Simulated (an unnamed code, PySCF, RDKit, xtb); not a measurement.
# Isomers of AlH2I, a sample narrowed down

Which of a sample of isomers of AlH2I is the most stable in the gas at 298.15 K, and what are its properties? The sample is small against all isomers, and the most stable one of this formula need not be in it.

The funnel: GFN2-xTB relaxations, single points with a density functional, relaxations at PBE0-D4/def2-SVP, harmonic vibrations, and a last energy at a higher level. All values are calculated.

### 1 Possible bonding patterns

Isomers were drawn by moving bonds and hydrogen atoms under normal valences; this is a sample, not all of them. O–O, O–halogen and N–halogen bonds and N–N–N chains are not drawn. That gives 1 candidate.

| label | SMILES | spin |
| --- | --- | --- |
| c971 | [AlH2][I] | singlet |

Candidates are built by distance geometry, with a force field where one applies, in up to four conformers (letters a to d).

### 2 First filter: tight binding

All 2 starts are relaxed the same way. One of them, c971b (drawn by moving bonds, embedded by distance geometry and UFF), in full:

File start.xyz:

```xyz
4
c971b
Al    -0.096935     1.444892     3.045415
I      1.417906    -0.363822     4.237616
H     -1.597340     1.556637     3.376297
H      0.627809     2.411883     1.976952
```

Command:

```sh
$ xtb start.xyz --gfn 2 --opt
```

The program printed, cut to the lines that bear on the results:

```text
* xtb version 6.7.1
[...]
          :  # basis functions                  22          :
[...]
          :  # electrons                        12          :
[...]
          :  Hamiltonian                  GFN2-xTB          :
[...]
          :  net charge                          0          :
          :  unpaired electrons                  0          :
[...]
   *** convergence criteria satisfied after 14 iterations ***
[...]
   *** GEOMETRY OPTIMIZATION CONVERGED AFTER 9 ITERATIONS ***
[...]
   *** convergence criteria satisfied after 3 iterations ***
[...]
         ::                     SUMMARY                     ::
         :::::::::::::::::::::::::::::::::::::::::::::::::::::
         :: total energy              -5.964966264048 Eh    ::
         :: gradient norm              0.000178992662 Eh/a0 ::
         :: HOMO-LUMO gap              5.052627519348 eV    ::
         ::.................................................::
         :: SCC energy                -5.992948081592 Eh    ::
         :: -> isotropic ES            0.028829484587 Eh    ::
         :: -> anisotropic ES          0.001230787862 Eh    ::
         :: -> anisotropic XC         -0.014233915507 Eh    ::
         :: -> dispersion             -0.001969136391 Eh    ::
         :: repulsion energy           0.027981817543 Eh    ::
         :: add. restraining           0.000000000000 Eh    ::
         :: total charge              -0.000000000000 e     ::
         :::::::::::::::::::::::::::::::::::::::::::::::::::::
[...]
         6        2.0000           -0.4361671             -11.8687 (HOMO)
         7                         -0.2504864              -6.8161 (LUMO)
[...]
     #   Z          covCN         q      C6AA      α(0)
     1  13          2.596     0.424    92.999    19.717
     2  53          0.829    -0.127   381.059    33.699
     3   1          0.884    -0.148     7.625     4.322
     4   1          0.884    -0.148     7.632     4.324
[...]
     #   Z sym  total        # sym  WBO       # sym  WBO       # sym  WBO
 ---------------------------------------------------------------------------
     1  13      3.161 --     2      1.367     3      0.897     4      0.897
     2  53      1.450 --     1      1.367
     3   1      0.978 --     1      0.897
     4   1      0.978 --     1      0.897
 ---------------------------------------------------------------------------
[...]
molecular dipole:
                 x           y           z       tot (Debye)
 q only:       -0.084       0.103      -0.069
   full:       -0.744       0.916      -0.610       3.378
molecular quadrupole (traceless):
[...]
          | TOTAL ENERGY               -5.964966264048 Eh   |
          | GRADIENT NORM               0.000178992662 Eh/α |
          | HOMO-LUMO GAP               5.052627519348 eV   |
           -------------------------------------------------
[...]
```

### 3 The minima found

2 of the 2 relaxations converged; 1 ended on a minimum already found. 1 distinct structure remains:

| label | start | SMILES after | spin | energy (kcal/mol) |
| --- | --- | --- | --- | --- |
| c971b | drawn | [AlH2][I] | singlet | 0.0 |

### 4 Screening with a density functional

A choice of the minima (the low ones first, few conformers of a pattern, up to a cap) and the lowest that fell apart get a single point at r2SCAN-D4/def2-SVP on the tight-binding geometry, and one at HF/STO-3G for comparison. The lowest singlets are also tried as triplets at the same geometry (label ending in t). The first, c971b:

File input.yaml:

```yaml
crystal:
  periodic: [false, false, false]
  atoms:
    - {symbol: Al, position_ang: [-0.037321, 1.416232, 3.056438]}
    - {symbol: I, position_ang: [1.364953, -0.314297, 4.207758]}
    - {symbol: H, position_ang: [-1.536791, 1.566681, 3.349200]}
    - {symbol: H, position_ang: [0.560599, 2.380974, 2.022884]}
basis:
  gaussian:
    orbitals: def2-SVP
hamiltonian:
  xc: {name: r2SCAN}
  dispersion: d4
scf:
  lower_state_search: "off"
output:
  orbitals: {seedname: orbitals}
```

Command:

```sh
$ dft run input.yaml --threads 2 --pin off --max-ram 5220MiB --events-out events.jsonl --progress --plain --runs-dir runs
```

The program printed:

```text
Warning: RAYON_NUM_THREADS=2 ignored (pool sized by the plan → 2); use --threads N
Functional definition: r2SCAN
  name "r2SCAN"
  parameter k0 = 0.174
  parameter k1 = 0.065
  parameter a1 = 4.9479
  exchange = r2scan_x(k0 = k0, k1 = k1, a1 = a1)
  correlation = r2scan_c
these checks for a lower state are left out or cut short: stability, starts, cluster_reference, orbital_swaps, neighbouring_geometries, increment
625 factors; their error is unknown
mean field evaluation 1: about -14731.0537 eV, gradient 1.1e1 eV
mean field evaluation 2: about -14731.4543 eV, gradient 6.3e0 eV
mean field evaluation 4: about -14731.5976 eV, gradient 5.7e-1 eV
mean field evaluation 8: about -14731.5811 eV, gradient 4.8e-3 eV
mean field -14731.58106250 eV, -541.3756186224 hartree, gradient 1.0e-5 eV, S^2 0.000000; 0 other end points of the search recorded, 0 dependent functions left out
reference -14731.58107166 eV, -541.3756189591 hartree; 20, 20 occupied and 34, 34 virtual orbitals, 625 factors
Total energy: -14731.59425280 eV, -541.3761033572 hartree
Checks for a lower state left out: stability, starts, cluster_reference, orbital_swaps, neighbouring_geometries, increment
```

It took 0.8 s on 2 threads of Arm Neoverse V2, shared host.

Relative energies in kcal/mol, each column from its lowest structure that stays in one piece:

| label | SMILES | spin | GFN2-xTB | HF/STO-3G | r2SCAN-D4/def2-SVP |
| --- | --- | --- | --- | --- | --- |
| c971b | [AlH2][I] | singlet | 0.0 | 0.0 | 0.0 |
| c971bt | [AlH2][I] | triplet | – | – | 96.1 |

### 5 Refinement at PBE0-D4/def2-SVP

2 candidates are relaxed at PBE0-D4/def2-SVP (chosen among the lowest in one piece, with other spins of them). The first, c971b:

File input.yaml:

```yaml
basis:
  gaussian:
    orbitals: def2-SVP
crystal:
  periodic: [false, false, false]
  atoms:
    - symbol: Al
      position_ang: [-0.037321, 1.416232, 3.056438]
    - symbol: I
      position_ang: [1.364953, -0.314297, 4.207758]
    - symbol: H
      position_ang: [-1.536791, 1.566681, 3.349200]
    - symbol: H
      position_ang: [0.560599, 2.380974, 2.022884]
hamiltonian:
  xc: {name: PBE0}
  dispersion: d4
scf:
  lower_state_search: "off"
relax:
  f_tol: 0.003
```

Command:

```sh
$ dft run input.yaml --threads 2 --pin off --max-ram 5220MiB --events-out events.jsonl --progress --plain --runs-dir runs
```

The program printed, cut to the lines that bear on the results:

```text
Warning: RAYON_NUM_THREADS=2 ignored (pool sized by the plan → 2); use --threads N
[...]
Functional definition: PBE0
  name "PBE0"
[...]
652 factors; integrals over basis functions are off by at most 3.6e-4 eV
[...]
mean field -14726.36589066 eV, -541.1839645925 hartree, gradient 2.3e-6 eV, S^2 0.000000; 0 other end points of the search recorded, 0 dependent functions left out
[...]
reference -14726.36591459 eV, -541.1839654717 hartree; 20, 20 occupied and 34, 34 virtual orbitals, 652 factors
relax step   1: F+E_penalty+E_count = -14726.42037565 eV  Δ(F+E_penalty+E_count) = +0.000e0 eV  max|allowed force component| = 7.011e-1 eV/Å  Δτ_max = 0.0000 Å  (12 SCF iters, accepted)
[...]
relax step   4: F+E_penalty+E_count = -14726.48947980 eV  Δ(F+E_penalty+E_count) = -2.480e-5 eV  max|allowed force component| = 9.189e-3 eV/Å  Δτ_max = 0.0029 Å  (12 SCF iters, accepted)
[...]
relax step   5: F+E_penalty+E_count = -14726.48948532 eV  Δ(F+E_penalty+E_count) = -5.530e-6 eV  max|allowed force component| = 3.429e-4 eV/Å  Δτ_max = 0.0007 Å  (11 SCF iters, accepted)
Total energy: -14726.48950925 eV, -541.1885074917 hartree
Atom 0 at    -0.052711     1.436032     3.043575 Å, force     0.000258    -0.000343     0.000234 eV/Å
Atom 1 at     1.330368    -0.272357     4.179929 Å, force    -0.000191     0.000237    -0.000158 eV/Å
Atom 2 at    -1.586939     1.506136     3.417511 Å, force    -0.000207    -0.000018     0.000075 eV/Å
Atom 3 at     0.660721     2.379779     1.995266 Å, force     0.000141     0.000124    -0.000151 eV/Å
Dipole moment:    -0.132220     0.163320    -0.108634 e Å
Checks for a lower state left out: stability, starts, cluster_reference, orbital_swaps, neighbouring_geometries, increment
```

Wall time 3.6 s (2 threads of Arm Neoverse V2, shared host).

Energy change by step (eV): 0.0000, -0.0617, -0.0691, -0.0691, -0.0691.

After the run. Bond lengths: Al1–I2 2.474 Å, Al1–H3 1.581 Å, Al1–H4 1.581 Å. Angles: I2–Al1–H3 117.7°, I2–Al1–H4 117.7°, H3–Al1–H4 124.6°.

### 6 Ranking at PBE0-D4/def2-SVP

| label | spin | r2SCAN-D4/def2-SVP (kcal/mol) | PBE0-D4/def2-SVP, relaxed (kcal/mol) | time | note |
| --- | --- | --- | --- | --- | --- |
| c971b | singlet | 0.0 | 0.0 | 3.6 s |  |
| c971bt | triplet | 96.1 | 65.3 | 31 s | rearranged to [I][Al]1[H][H]1 ‡ |

‡ marks the bonded skeleton alone, with all bonds drawn single: no Lewis structure was assigned that passes a check against the bond lengths.

c971b: Bond lengths: Al1–I2 2.474 Å, Al1–H3 1.581 Å, Al1–H4 1.581 Å. Angles: I2–Al1–H3 117.7°, I2–Al1–H4 117.7°, H3–Al1–H4 124.6°.

c971bt: Bond lengths: Al1–I2 2.498 Å, Al1–H3 1.818 Å, Al1–H4 1.818 Å. Angles: I2–Al1–H3 108.5°, I2–Al1–H4 108.5°, H3–Al1–H4 28.3°.

### 7 Vibrations and thermal terms

The lowest few in one piece go on as finalists. Harmonic vibrations at PBE0-D4/def2-SVP test each finalist and give the zero-point energy and the thermal terms. The first, c971b:

File input.yaml:

```yaml
crystal:
  periodic: [false, false, false]
  atoms:
    - symbol: Al
      position_ang: [-0.052711, 1.436032, 3.043575]
    - symbol: I
      position_ang: [1.330368, -0.272357, 4.179929]
    - symbol: H
      position_ang: [-1.586939, 1.506136, 3.417511]
    - symbol: H
      position_ang: [0.660721, 2.379779, 1.995266]
basis:
  gaussian: {orbitals: def2-SVP}
hamiltonian: {xc: {name: PBE0}, dispersion: d4}
scf: {lower_state_search: "off"}
phonons: {}
```

Command:

```sh
$ dft run input.yaml --threads 2 --pin off --max-ram 5220MiB --events-out events.jsonl --progress --plain --runs-dir runs
```

The program printed, cut to the lines that bear on the results:

```text
Warning: RAYON_NUM_THREADS=2 ignored (pool sized by the plan → 2); use --threads N
Functional definition: PBE0
  name "PBE0"
[...]
654 factors; integrals over basis functions are off by at most 3.8e-4 eV
[...]
mean field -14726.43466719 eV, -541.1864920832 hartree, gradient 1.8e-6 eV, S^2 0.000000; 0 other end points of the search recorded, 0 dependent functions left out
[...]
reference -14726.43469111 eV, -541.1864929624 hartree; 20, 20 occupied and 34, 34 virtual orbitals, 654 factors
[...]
654 factors; integrals over basis functions are off by at most 3.8e-4 eV
mean field -14726.43461959 eV, -541.1864903339 hartree, gradient 1.4e-6 eV, S^2 0.000000; 0 other end points of the search recorded, 0 dependent functions left out
[...]
reference -14726.43464351 eV, -541.1864912129 hartree; 20, 20 occupied and 34, 34 virtual orbitals, 654 factors
[...]
654 factors; integrals over basis functions are off by at most 3.8e-4 eV
[...]
654 factors; integrals over basis functions are off by at most 3.8e-4 eV
[...]
mean field -14726.43465191 eV, -541.1864915216 hartree, gradient 5.3e-7 eV, S^2 0.000000; 0 other end points of the search recorded, 0 dependent functions left out
[...]
reference -14726.43467583 eV, -541.1864924008 hartree; 20, 20 occupied and 34, 34 virtual orbitals, 654 factors
Total energy: -14726.48950942 eV, -541.1885074980 hartree
Atom 0 at    -0.052711     1.436032     3.043575 Å, force     0.000276    -0.000341     0.000227 eV/Å
Atom 1 at     1.330368    -0.272357     4.179929 Å, force    -0.000193     0.000239    -0.000159 eV/Å
Atom 2 at    -1.586939     1.506136     3.417511 Å, force    -0.000220    -0.000018     0.000079 eV/Å
Atom 3 at     0.660721     2.379779     1.995266 Å, force     0.000137     0.000120    -0.000147 eV/Å
Dipole moment:    -0.132221     0.163320    -0.108634 e Å
Vibrations: 357.84 470.98 579.46 767.39 1960.79 1980.31 cm⁻¹, zero-point energy 0.379191 eV
Checks for a lower state left out: stability, starts, cluster_reference, orbital_swaps, neighbouring_geometries, increment
```

Wall time 5.4 s (2 threads of Arm Neoverse V2, shared host).

### 8 Thermal terms of the finalists

At 298.15 K and 1 atm, ideal gas, rigid rotor and harmonic oscillator:

| label | SMILES | spin | point group | lowest mode (cm⁻¹) | zero-point (kcal/mol) | G − E (kcal/mol) |
| --- | --- | --- | --- | --- | --- | --- |
| c971b | [AlH2][I] | singlet | C2v | 358 | 8.7 | -7.8 |
| c971bt | [I][Al]1[H][H]1 ‡ | triplet | Cs | 293 | 8.4 | -9.4 |

‡ marks the bonded skeleton alone, with all bonds drawn single: no Lewis structure was assigned that passes a check against the bond lengths.

### 9 The final energy

Each finalist gets a single point at CCSD(T)/def2-TZVP.

c971b, CCSD(T)/def2-TZVP:

File input.yaml:

```yaml
crystal:
  periodic: [false, false, false]
  atoms:
    - {symbol: Al, position_ang: [-0.052711, 1.436032, 3.043575]}
    - {symbol: I, position_ang: [1.330368, -0.272357, 4.179929]}
    - {symbol: H, position_ang: [-1.586939, 1.506136, 3.417511]}
    - {symbol: H, position_ang: [0.660721, 2.379779, 1.995266]}
basis:
  gaussian:
    orbitals: def2-TZVP
correlation:
  method: ccsd_t
  frozen_orbitals: {I: 4, Al: 5, H: 0}
```

Command:

```sh
$ dft run input.yaml --threads 2 --pin off --max-ram 5220MiB --events-out events.jsonl --progress --plain --runs-dir runs
```

The program printed, cut to the lines that bear on the results:

```text
Warning: RAYON_NUM_THREADS=2 ignored (pool sized by the plan → 2); use --threads N
Functional definition: HF
  name "HF"
[...]
806 factors; integrals over basis functions are off by at most 8.4e-4 eV
[...]
mean field -14688.72976183 eV, -539.8008623686 hartree, gradient 1.8e-6 eV, S^2 0.000000; 0 other end points of the search recorded, 0 dependent functions left out
9 core orbitals not correlated: weight in the atoms' cores, before any rotation towards them, 1.000 or more for the frozen orbitals, at most 0.000 for the correlated occupied ones
reference -14688.72976183 eV, -539.8008623686 hartree; 11, 11 occupied and 79, 79 virtual orbitals, 806 factors
second order -15.51761321 eV of doubles, -0.00000000 eV of singles
cycle   1  -14.76416654 eV  change    7.5e-1 eV  update   7.6e-2
[...]
cycle  10  -15.20079847 eV  change    1.0e-5 eV  update   3.6e-6
perturbative correction -0.32975543 eV, -0.0121182884 hartree
Total energy: -14704.26031572 eV, -540.3715996972 hartree
```

Run time: 2.5 s. Hardware: 2 threads of Arm Neoverse V2, shared host.

### 10 c971bt at CCSD(T)/def2-TZVP

File input.yaml:

```yaml
crystal:
  periodic: [false, false, false]
  atoms:
    - symbol: Al
      position_ang: [-0.081772, 0.648964, 2.525846]
    - symbol: I
      position_ang: [1.414982, -0.245028, 4.314532]
    - symbol: H
      position_ang: [-0.846337, 2.185145, 3.126588]
    - symbol: H
      position_ang: [-0.135433, 2.460509, 2.669314]
basis:
  gaussian:
    orbitals: def2-TZVP
magnetization:
  spin_polarized: true
  initial_magnetization: 2
correlation:
  method: ccsd_t
  frozen_orbitals: {I: 4, Al: 5, H: 0}
scf:
  omitted_lower_state_checks: [cluster_reference]
```

Command:

```sh
$ dft run input.yaml --threads 2 --pin off --max-ram 5220MiB --events-out events.jsonl --progress --plain --runs-dir runs
```

The program printed, cut to the lines that bear on the results:

```text
Warning: RAYON_NUM_THREADS=2 ignored (pool sized by the plan → 2); use --threads N
Functional definition: HF
  name "HF"
[...]
806 factors; integrals over basis functions are off by at most 8.9e-4 eV
[...]
mean field -14685.94862602 eV, -539.6986575126 hartree, gradient 6.5e-6 eV, S^2 2.005566; 0 other end points of the search recorded, 0 dependent functions left out
9 core orbitals not correlated: weight in the atoms' cores, before any rotation towards them, 1.000 or more for the frozen orbitals, at most 0.000 for the correlated occupied ones
reference -14685.94862602 eV, -539.6986575126 hartree; 12, 10 occupied and 78, 80 virtual orbitals, 806 factors
second order -15.29261965 eV of doubles, -0.00000000 eV of singles
cycle   1  -14.47406016 eV  change    8.2e-1 eV  update   7.8e-2
[...]
cycle  12  -14.90614861 eV  change    4.2e-6 eV  update   5.4e-6
perturbative correction -0.35244931 eV, -0.0129522734 hartree
Total energy: -14701.20722394 eV, -540.2594006436 hartree
Checks for a lower state left out: cluster_reference
```

It took 18 s on 2 threads of Arm Neoverse V2, shared host; peak memory 0.71 GiB.

### 11 The ranking

Energies in kcal/mol from c971b; G adds the thermal terms to the CCSD(T)/def2-TZVP energy.

| label | SMILES | spin | PBE0-D4/def2-SVP | HF/def2-TZVP | MP2/def2-TZVP | CCSD(T)/def2-TZVP | G | share at equilibrium | T1 |
| --- | --- | --- | --- | --- | --- | --- | --- | --- | --- |
| c971b | [AlH2][I] | singlet | 0.0 | 0.0 | 0.0 | 0.0 | 0.0 | 100.0 % | 0.008 |
| c971bt | [I][Al]1[H][H]1 ‡ | triplet | 65.3 | 64.1 | 69.3 | 70.4 | 68.8 | < 0.1 % | 0.011 |

‡ marks the bonded skeleton alone, with all bonds drawn single: no Lewis structure was assigned that passes a check against the bond lengths.

Lowest found: c971b, `[AlH2][I]`, a singlet of point group C2v. Bond lengths: Al1–I2 2.474 Å, Al1–H3 1.581 Å, Al1–H4 1.581 Å. Angles: I2–Al1–H3 117.7°, I2–Al1–H4 117.7°, H3–Al1–H4 124.6°.

```xyz
4

Al   -0.0527    1.4360    3.0436
I     1.3304   -0.2724    4.1799
H    -1.5869    1.5061    3.4175
H     0.6607    2.3798    1.9953
```

### 12 Density, orbitals and dipole (PBE0/def2-TZVPD)

File input.yaml:

```yaml
crystal:
  periodic: [false, false, false]
  atoms:
    - {symbol: Al, position_ang: [-0.052711, 1.436032, 3.043575]}
    - {symbol: I, position_ang: [1.330368, -0.272357, 4.179929]}
    - {symbol: H, position_ang: [-1.586939, 1.506136, 3.417511]}
    - {symbol: H, position_ang: [0.660721, 2.379779, 1.995266]}
basis:
  gaussian: {orbitals: def2-TZVPD}
hamiltonian: {xc: pbe0}
output: {forces: true, orbitals: {seedname: orbitals}}
```

Command:

```sh
$ dft run input.yaml --threads 2 --pin off --max-ram 5220MiB --events-out events.jsonl --progress --plain --runs-dir runs
```

The program printed, cut to the lines that bear on the results:

```text
Warning: RAYON_NUM_THREADS=2 ignored (pool sized by the plan → 2); use --threads N
Functional definition: PBE0
  name "PBE0"
[...]
855 factors; their error is unknown
[...]
mean field -14729.03683247 eV, -541.2821198934 hartree, gradient 1.6e-5 eV, S^2 0.000000; 0 other end points of the search recorded, 0 dependent functions left out
[...]
reference -14729.03686276 eV, -541.2821210068 hartree; 20, 20 occupied and 100, 100 virtual orbitals, 855 factors
Total energy: -14729.03686276 eV, -541.2821210068 hartree
Atom 0 at    -0.052711     1.436032     3.043575 Å, force    -0.010976     0.013557    -0.009018 eV/Å
Atom 1 at     1.330368    -0.272357     4.179929 Å, force    -0.009459     0.011684    -0.007772 eV/Å
Atom 2 at    -1.586939     1.506136     3.417511 Å, force     0.047755     0.001970    -0.015358 eV/Å
Atom 3 at     0.660721     2.379779     1.995266 Å, force    -0.027320    -0.027211     0.032147 eV/Å
Dipole moment:    -0.117199     0.144764    -0.096292 e Å
```

It took 2 s on 2 threads of Arm Neoverse V2, shared host.

(Part 1 of 2 ends here.)
